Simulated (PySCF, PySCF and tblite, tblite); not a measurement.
# C6H10F2: a path driven as ring inversion, and NMR exchange

Aim: the barrier and rate of ring inversion in C6H10F2 (`C[C@H]1CCC(F)(F)C1`), and what it does to NMR lines.

Computed with tblite 0.8.0 (tight binding) and PySCF 2.14.0 (DFT, with response routines of our own); each step states its level. Atoms count from 0 throughout.

## 1. The molecule as given

18 atoms, charge 0, multiplicity 1; geometry from: force field or distance geometry start.

Bonds of the start (Å): C0–C1 1.54, C0–H10 1.10, C0–H8 1.09, C0–H9 1.09, C1–C2 1.52, C1–C7 1.54, C1–H11 1.09, C2–C3 1.53, C2–H12 1.09, C2–H13 1.10, C3–C4 1.53, C3–H14 1.10, C3–H15 1.09, C4–C7 1.52, C4–F5 1.35, C4–F6 1.34, C7–H16 1.10, C7–H17 1.09.

## 2. GFN2-xTB relaxation, start minimum

The job: settings as JSON, then the geometry in Å.

```
{"job": {"xc": "GFN2-xTB", "basis": "xTB", "kind": "relax"}, "charge": 0, "multiplicity": 1}
C      2.029100    -0.412800     0.258000
C      0.777300     0.407700    -0.098900
C      0.020800    -0.189500    -1.276800
C     -1.446200     0.137200    -0.985300
C     -1.512700    -0.109700     0.522300
F     -1.553700    -1.439000     0.764800
F     -2.605000     0.446200     1.066000
C     -0.223400     0.490100     1.073000
H      2.710100    -0.459400    -0.593100
H      2.552300     0.042400     1.103500
H      1.755400    -1.437400     0.538200
H      1.097100     1.419600    -0.340100
H      0.147100    -1.270700    -1.332000
H      0.338900     0.246500    -2.234500
H     -1.687300     1.180200    -1.215800
H     -2.127800    -0.520700    -1.520600
H     -0.384900     1.536200     1.354400
H      0.104000    -0.060400     1.960000
```

Started as:

```
OMP_NUM_THREADS=1 python ens_run.py task.json out
```

One launch serves the whole session.

Standard output:

```text
step      E/eV     max force
  0    -746.68328    1.159
  1    -746.72163    0.271
  2    -746.72926    0.266
  3    -746.73467    0.184
  4    -746.73774    0.126
  5    -746.74003    0.118
  6    -746.74171    0.147
  7    -746.74316    0.113
  8    -746.74407    0.079
  9    -746.74462    0.056
 10    -746.74504    0.067
 11    -746.74551    0.083
 12    -746.74608    0.071
 13    -746.74663    0.048
 14    -746.74705    0.051
 15    -746.74736    0.054
 16    -746.74766    0.051
 17    -746.74804    0.051
 18    -746.74848    0.052
 19    -746.74897    0.053
 20    -746.74947    0.060
 21    -746.74996    0.052
 22    -746.75045    0.046
 23    -746.75099    0.051
 24    -746.75164    0.057
 25    -746.75235    0.060
 26    -746.75297    0.068
 27    -746.75343    0.067
 28    -746.75378    0.058
 29    -746.75411    0.046
 30    -746.75448    0.038
 31    -746.75484    0.042
 32    -746.75514    0.039
 33    -746.75538    0.031
 34    -746.75562    0.030
 35    -746.75590    0.037
 36    -746.75623    0.043
 37    -746.75655    0.042
 38    -746.75682    0.036
 39    -746.75706    0.035
 40    -746.75736    0.046
 41    -746.75774    0.061
 42    -746.75823    0.070
 43    -746.75898    0.068
 44    -746.76016    0.069
 45    -746.76166    0.082
 46    -746.76275    0.106
 47    -746.76177    0.252
 48    -746.76542    0.139
 49    -746.76696    0.103
 50    -746.76969    0.110
 51    -746.77151    0.397
 52    -746.77654    0.130
 53    -746.77859    0.106
 54    -746.78098    0.192
 55    -746.78339    0.089
 56    -746.78571    0.085
 57    -746.78797    0.100
 58    -746.78928    0.093
 59    -746.79104    0.090
 60    -746.79252    0.061
 61    -746.79318    0.052
 62    -746.79356    0.051
 63    -746.79393    0.047
 64    -746.79432    0.041
 65    -746.79464    0.041
 66    -746.79484    0.026
 67    -746.79497    0.030
 68    -746.79509    0.031
 69    -746.79523    0.026
 70    -746.79538    0.032
 71    -746.79553    0.028
 72    -746.79568    0.033
 73    -746.79585    0.034
 74    -746.79607    0.037
 75    -746.79634    0.037
 76    -746.79657    0.036
 77    -746.79674    0.027
 78    -746.79685    0.027
 79    -746.79697    0.024
 80    -746.79708    0.021
 81    -746.79718    0.017
 82    -746.79721    0.012
 83    -746.79724    0.010
 84    -746.79725    0.009
 85    -746.79726    0.008
 86    -746.79728    0.009
 87    -746.79730    0.009
 88    -746.79732    0.010
 89    -746.79734    0.010
 90    -746.79735    0.010
 91    -746.79738    0.009
 92    -746.79740    0.008
 93    -746.79743    0.010
 94    -746.79745    0.010
 95    -746.79746    0.008
 96    -746.79748    0.008
 97    -746.79749    0.007
 98    -746.79749    0.007
 99    -746.79750    0.006
100    -746.79751    0.006
101    -746.79752    0.006
102    -746.79753    0.008
103    -746.79754    0.008
104    -746.79755    0.008
105    -746.79756    0.005
106    -746.79757    0.006
107    -746.79758    0.007
108    -746.79759    0.006
109    -746.79760    0.005
110    -746.79760    0.005
111    -746.79760    0.005
112    -746.79761    0.004
113    -746.79761    0.002
```

Relaxing gained 0.114 eV and moved the atoms by 0.50 Å on average (rms).

## 3. Relaxed scan, ring torsion 1 driven

The job: settings as JSON, then the geometry in Å.

```
{"job": {"xc": "GFN2-xTB", "basis": "xTB", "coordinate": [["t", [1, 2, 3, 4], 1.0]], "kind": "drive"}, "charge": 0, "multiplicity": 1}
C      2.153852    -0.151387     0.198137
C      0.749184     0.370732    -0.061618
C      0.039871    -0.330816    -1.225458
C     -1.433413     0.020547    -1.024816
C     -1.605728     0.121402     0.494093
F     -2.353311    -0.911947     0.983415
F     -2.317391     1.236608     0.835380
C     -0.207268     0.135633     1.113303
H      2.785794     0.017294    -0.670392
H      2.597702     0.357279     1.050389
H      2.132403    -1.218957     0.406168
H      0.796724     1.444048    -0.271647
H      0.182903    -1.409458    -1.141970
H      0.411075    -0.007057    -2.195836
H     -1.666814     0.993884    -1.457491
H     -2.115263    -0.719292    -1.440520
H     -0.135052     0.898033     1.886909
H     -0.024027    -0.840230     1.565177
```

Standard output:

```text
point  coordinate     E/eV
  0    -16.400     -746.78134
  1     -0.300     -746.75169
  2     16.100     -746.72786
  3     32.300     -746.77988
```

The highest point is number 2, 1.2 kcal/mol above the first.

## 4. Nudged elastic band, leg 1

The job, as its differences from that of step 3:

```diff
@@ -1,2 +1,2 @@
-{"job": {"xc": "GFN2-xTB", "basis": "xTB", "coordinate": [["t", [1, 2, 3, 4], 1.0]], "kind": "drive"}, "charge": 0, "multiplicity": 1}
+{"job": {"xc": "GFN2-xTB", "basis": "xTB", "kind": "neb"}, "charge": 0, "multiplicity": 1}
 C      2.153852    -0.151387     0.198137
```

Standard output:

```text
image   E - E0 / eV
  0       0.0000
  1       0.0174
  2       0.0568
  3       0.0774
  4       0.0607
  5       0.0351
  6       0.0090
```

The highest point is number 3, 1.8 kcal/mol above the first.

## 5. Saddle search, leg 1

The job: settings as JSON, then the geometry in Å.

```
{"job": {"xc": "GFN2-xTB", "basis": "xTB", "kind": "saddle"}, "charge": 0, "multiplicity": 1}
C      2.071365    -0.353767     0.262868
C      0.773980     0.418407     0.063647
C      0.043415     0.048397    -1.252011
C     -1.376907    -0.376837    -0.866549
C     -1.587063     0.279973     0.489889
F     -2.605976    -0.283661     1.197279
F     -1.947130     1.590364     0.350029
C     -0.240985     0.161532     1.187352
H      2.770423    -0.123213    -0.536923
H      2.534697    -0.082601     1.208328
H      1.886756    -1.426098     0.265455
H      1.007693     1.486815     0.044418
H      0.558851    -0.749627    -1.785266
H      0.002932     0.919180    -1.904077
H     -2.130223    -0.064861    -1.587738
H     -1.453241    -1.454265    -0.723168
H     -0.153694     0.865212     2.012104
H     -0.154893    -0.854951     1.574362
```

Standard output:

```text
step      E/eV     max force
  0    -746.72021   0.0495
  1    -746.72567   0.1031
  2    -746.72374   0.0296
  3    -746.72602   0.0475
  4    -746.72650   0.0277
  5    -746.72655   0.0042
  6    -746.72655   0.0000
lowest wavenumbers (cm-1): -59.8 96.7 242.3 292.1 300.4 347.4
```

Point group C1; 1 imaginary mode, 60i cm⁻¹, carried by C0, C2, F6. Steps downhill from it reached both ends.

## 6. Shieldings, start: PBE0/pcSseg-1 in chloroform

The job: settings as JSON, then the geometry in Å.

```
{"job": {"kind": "nmr", "xc": "PBE0", "basis": "pcSseg-1", "solvent": "chloroform", "pop": false}, "charge": 0, "multiplicity": 1}
C      2.153852    -0.151387     0.198137
C      0.749184     0.370732    -0.061618
C      0.039871    -0.330816    -1.225458
C     -1.433413     0.020547    -1.024816
C     -1.605728     0.121402     0.494093
F     -2.353311    -0.911947     0.983415
F     -2.317391     1.236608     0.835380
C     -0.207268     0.135633     1.113303
H      2.785794     0.017294    -0.670392
H      2.597702     0.357279     1.050389
H      2.132403    -1.218957     0.406168
H      0.796724     1.444048    -0.271647
H      0.182903    -1.409458    -1.141970
H      0.411075    -0.007057    -2.195836
H     -1.666814     0.993884    -1.457491
H     -2.115263    -0.719292    -1.440520
H     -0.135052     0.898033     1.886909
H     -0.024027    -0.840230     1.565177
```

Standard output:

```text
coarse grid: 14888 points
cycle   1  E = -433.6857047264  dE =  9.915e-01  |g| = 7.406e-01  |ddm| = 3.622e+00
cycle   2  E = -433.6217470272  dE =  6.396e-02  |g| = 1.002e+00  |ddm| = 1.001e+00
cycle   3  E = -433.7860621020  dE = -1.643e-01  |g| = 7.154e-02  |ddm| = 5.670e-01
cycle   4  E = -433.7869436496  dE = -8.815e-04  |g| = 3.451e-02  |ddm| = 7.376e-02
cycle   5  E = -433.7871999767  dE = -2.563e-04  |g| = 4.778e-03  |ddm| = 2.868e-02
cycle   6  E = -433.7872044201  dE = -4.443e-06  |g| = 1.800e-03  |ddm| = 5.471e-03
final grid: 144176 points
cycle   7  E = -433.8501084239  dE = -5.571e-05  |g| = 9.946e-03  |ddm| = 3.327e-02
cycle   8  E = -433.8500931177  dE =  1.531e-05  |g| = 1.346e-02  |ddm| = 1.854e-02
cycle   9  E = -433.8501315181  dE = -3.840e-05  |g| = 9.754e-04  |ddm| = 1.016e-02
cycle  10  E = -433.8501316741  dE = -1.560e-07  |g| = 2.961e-04  |ddm| = 7.862e-04
cycle  11  E = -433.8501316888  dE = -1.475e-08  |g| = 5.816e-05  |ddm| = 2.135e-04
cycle  12  E = -433.8501316895  dE = -6.887e-10  |g| = 1.865e-05  |ddm| = 6.050e-05
converged SCF energy = -433.8501316895

GIAO shielding tensors (ppm)
atom      isotropic    diamagn.    paramagn.     s11        s22        s33       span
  0 C      165.585     245.113     -79.528    148.187    160.578    187.990     39.802
  1 C      149.180     247.899     -98.719    126.514    155.534    165.493     38.979
  2 C      150.472     248.751     -98.279    125.530    150.513    175.374     49.843
  3 C      144.113     250.275    -106.161    120.641    138.716    172.983     52.342
  4 C       45.765     245.952    -200.186     41.167     41.910     54.219     13.052
  5 F      279.288     473.408    -194.120    185.789    317.182    334.894    149.105
  6 F      277.659     473.327    -195.668    185.285    312.321    335.371    150.086
  7 C      136.777     250.400    -113.623    113.394    131.474    165.463     52.069
  8 H       30.398      28.778       1.620     25.797     27.802     37.594     11.797
  9 H       30.340      28.760       1.581     25.551     27.841     37.629     12.078
 10 H       30.987      29.763       1.224     27.095     29.376     36.489      9.394
 11 H       29.558      32.424      -2.866     26.146     28.148     34.379      8.233
 12 H       30.311      31.760      -1.448     26.150     29.625     35.159      9.009
 13 H       29.780      30.848      -1.068     25.314     27.643     36.382     11.068
 14 H       29.379      30.162      -0.783     25.157     28.469     34.512      9.355
 15 H       29.286      29.195       0.091     25.429     27.690     34.739      9.310
 16 H       29.213      30.607      -1.394     25.469     28.362     33.808      8.339
 17 H       29.916      31.566      -1.650     25.697     30.526     33.525      7.828
```

It took 44 s on 1 thread of Arm Neoverse N1, shared host; peak memory 1 GiB.

This run: HOMO -8.83 eV, LUMO 1.50 eV; dipole 3.03 D.

## 7. Shieldings, saddle of leg 1: PBE0/pcSseg-1 in chloroform

The job: settings as JSON, then the geometry in Å.

```
{"job": {"kind": "nmr", "xc": "PBE0", "basis": "pcSseg-1", "solvent": "chloroform", "pop": false}, "charge": 0, "multiplicity": 1}
C      2.051476    -0.387121     0.265128
C      0.785843     0.435203     0.056156
C      0.051899     0.071442    -1.258367
C     -1.365773    -0.364613    -0.876150
C     -1.589518     0.251709     0.498005
F     -2.552071    -0.401695     1.209906
F     -2.052841     1.532439     0.392840
C     -0.232890     0.213745     1.184910
H      2.763392    -0.196140    -0.534249
H      2.521077    -0.126846     1.210835
H      1.819714    -1.449992     0.275841
H      1.060146     1.492922     0.030131
H      0.572670    -0.723837    -1.789287
H      0.010676     0.939496    -1.915144
H     -2.121646    -0.030274    -1.584336
H     -1.439799    -1.446876    -0.768595
H     -0.167931     0.964436     1.970278
H     -0.114423    -0.773999     1.632099
```

Standard output:

```text
coarse grid: 14888 points
cycle   1  E = -433.6861704050  dE =  9.849e-01  |g| = 7.327e-01  |ddm| = 3.622e+00
cycle   2  E = -433.6259423619  dE =  6.023e-02  |g| = 9.848e-01  |ddm| = 9.885e-01
cycle   3  E = -433.7842943217  dE = -1.584e-01  |g| = 7.116e-02  |ddm| = 5.610e-01
cycle   4  E = -433.7851456705  dE = -8.513e-04  |g| = 3.448e-02  |ddm| = 7.333e-02
cycle   5  E = -433.7854005400  dE = -2.549e-04  |g| = 4.648e-03  |ddm| = 2.902e-02
cycle   6  E = -433.7854047792  dE = -4.239e-06  |g| = 1.685e-03  |ddm| = 5.447e-03
final grid: 144176 points
cycle   7  E = -433.8480194024  dE = -6.049e-05  |g| = 1.002e-02  |ddm| = 3.649e-02
cycle   8  E = -433.8480040006  dE =  1.540e-05  |g| = 1.352e-02  |ddm| = 1.864e-02
cycle   9  E = -433.8480430599  dE = -3.906e-05  |g| = 1.019e-03  |ddm| = 1.037e-02
cycle  10  E = -433.8480432253  dE = -1.655e-07  |g| = 3.007e-04  |ddm| = 8.245e-04
cycle  11  E = -433.8480432403  dE = -1.493e-08  |g| = 6.039e-05  |ddm| = 2.217e-04
cycle  12  E = -433.8480432410  dE = -7.209e-10  |g| = 1.993e-05  |ddm| = 6.561e-05
converged SCF energy = -433.8480432410

GIAO shielding tensors (ppm)
atom      isotropic    diamagn.    paramagn.     s11        s22        s33       span
  0 C      162.183     246.072     -83.890    150.142    152.260    184.146     34.005
  1 C      155.000     247.116     -92.116    130.523    165.330    169.148     38.625
  2 C      155.818     247.889     -92.071    125.305    159.389    182.760     57.455
  3 C      148.905     250.339    -101.433    123.289    145.815    177.612     54.323
  4 C       46.509     246.729    -200.220     33.996     51.598     53.933     19.937
  5 F      295.695     472.129    -176.434    176.327    329.345    381.415    205.088
  6 F      294.824     475.280    -180.456    230.710    300.898    352.863    122.153
  7 C      139.828     250.035    -110.206    113.478    139.946    166.061     52.583
  8 H       30.427      29.048       1.379     25.936     27.747     37.597     11.661
  9 H       30.492      28.961       1.531     25.654     28.103     37.720     12.066
 10 H       30.846      30.165       0.681     27.077     29.533     35.927      8.850
 11 H       29.321      31.976      -2.656     26.016     27.017     34.929      8.912
 12 H       30.270      31.164      -0.894     25.705     29.323     35.780     10.076
 13 H       29.425      30.839      -1.413     24.920     27.584     35.772     10.853
 14 H       29.510      29.162       0.348     25.504     27.622     35.404      9.900
 15 H       29.442      30.505      -1.063     25.459     28.276     34.591      9.131
 16 H       29.295      30.354      -1.060     25.756     28.023     34.104      8.348
 17 H       29.989      31.493      -1.504     25.801     30.241     33.925      8.125
```

It took 44 s on 1 thread of Arm Neoverse N1, shared host; peak memory 0.91 GiB.

This run: HOMO -8.82 eV, LUMO 1.46 eV; dipole 2.92 D.

## 8. Shieldings, end: PBE0/pcSseg-1 in chloroform

The job: settings as JSON, then the geometry in Å.

```
{"job": {"kind": "nmr", "xc": "PBE0", "basis": "pcSseg-1", "solvent": "chloroform", "pop": false}, "charge": 0, "multiplicity": 1}
C      1.669135    -0.781497     0.268629
C      0.893577     0.502953    -0.008827
C      0.114039     0.429430    -1.328499
C     -1.159428    -0.346292    -0.985605
C     -1.417429    -0.055407     0.495896
F     -1.616983    -1.212289     1.195789
F     -2.576332     0.644409     0.677226
C     -0.212472     0.720785     1.029426
H      2.384355    -0.972841    -0.527924
H      2.216241    -0.697160     1.204677
H      0.996053    -1.631309     0.343533
H      1.591776     1.343436    -0.014606
H      0.685826    -0.055113    -2.117502
H     -0.143143     1.436675    -1.658941
H     -2.015699    -0.041836    -1.585068
H     -1.017801    -1.419727    -1.108117
H     -0.490865     1.773136     1.091429
H      0.061436     0.370671     2.023204
```

Standard output:

```text
coarse grid: 14888 points
cycle   1  E = -433.6841908787  dE =  9.938e-01  |g| = 7.395e-01  |ddm| = 3.604e+00
cycle   2  E = -433.6223468167  dE =  6.184e-02  |g| = 9.959e-01  |ddm| = 9.859e-01
cycle   3  E = -433.7842586412  dE = -1.619e-01  |g| = 7.047e-02  |ddm| = 5.571e-01
cycle   4  E = -433.7850704964  dE = -8.119e-04  |g| = 3.589e-02  |ddm| = 7.313e-02
cycle   5  E = -433.7853464220  dE = -2.759e-04  |g| = 4.525e-03  |ddm| = 2.986e-02
cycle   6  E = -433.7853502944  dE = -3.872e-06  |g| = 1.729e-03  |ddm| = 5.291e-03
final grid: 144176 points
cycle   7  E = -433.8485194043  dE = -6.415e-05  |g| = 1.012e-02  |ddm| = 3.606e-02
cycle   8  E = -433.8485025766  dE =  1.683e-05  |g| = 1.379e-02  |ddm| = 1.876e-02
cycle   9  E = -433.8485435962  dE = -4.102e-05  |g| = 9.892e-04  |ddm| = 1.050e-02
cycle  10  E = -433.8485437475  dE = -1.513e-07  |g| = 3.392e-04  |ddm| = 8.148e-04
cycle  11  E = -433.8485437666  dE = -1.906e-08  |g| = 5.601e-05  |ddm| = 2.351e-04
cycle  12  E = -433.8485437672  dE = -6.127e-10  |g| = 1.765e-05  |ddm| = 6.119e-05
converged SCF energy = -433.8485437672

GIAO shielding tensors (ppm)
atom      isotropic    diamagn.    paramagn.     s11        s22        s33       span
  0 C      165.437     248.030     -82.593    140.774    167.952    187.586     46.812
  1 C      150.617     247.223     -96.606    130.481    158.417    162.952     32.471
  2 C      152.732     248.090     -95.358    129.288    153.908    174.999     45.711
  3 C      147.481     250.105    -102.625    123.153    137.010    182.279     59.125
  4 C       45.030     244.320    -199.291     38.670     42.486     53.933     15.263
  5 F      270.779     474.925    -204.146    176.322    303.822    332.194    155.872
  6 F      278.704     472.650    -193.946    178.848    327.170    330.094    151.246
  7 C      138.391     250.040    -111.648    119.007    137.206    158.961     39.953
  8 H       30.735      29.821       0.915     26.054     28.009     38.143     12.088
  9 H       30.616      29.767       0.848     26.192     27.927     37.728     11.536
 10 H       30.462      30.866      -0.404     25.839     31.005     34.543      8.703
 11 H       29.401      31.676      -2.275     25.005     27.091     36.109     11.104
 12 H       30.074      30.815      -0.741     26.034     27.554     36.634     10.600
 13 H       29.591      30.883      -1.292     25.007     27.512     36.253     11.246
 14 H       29.310      29.124       0.186     25.229     27.858     34.845      9.616
 15 H       29.177      30.284      -1.107     26.011     27.823     33.698      7.687
 16 H       29.288      30.719      -1.431     24.933     28.332     34.599      9.667
 17 H       29.647      30.702      -1.054     26.330     28.441     34.171      7.841
```

It took 44 s on 1 thread of Arm Neoverse N1, shared host; peak memory 0.96 GiB.

This run: HOMO -8.84 eV, LUMO 1.45 eV; dipole 2.98 D.

[end of part 1 of 2]
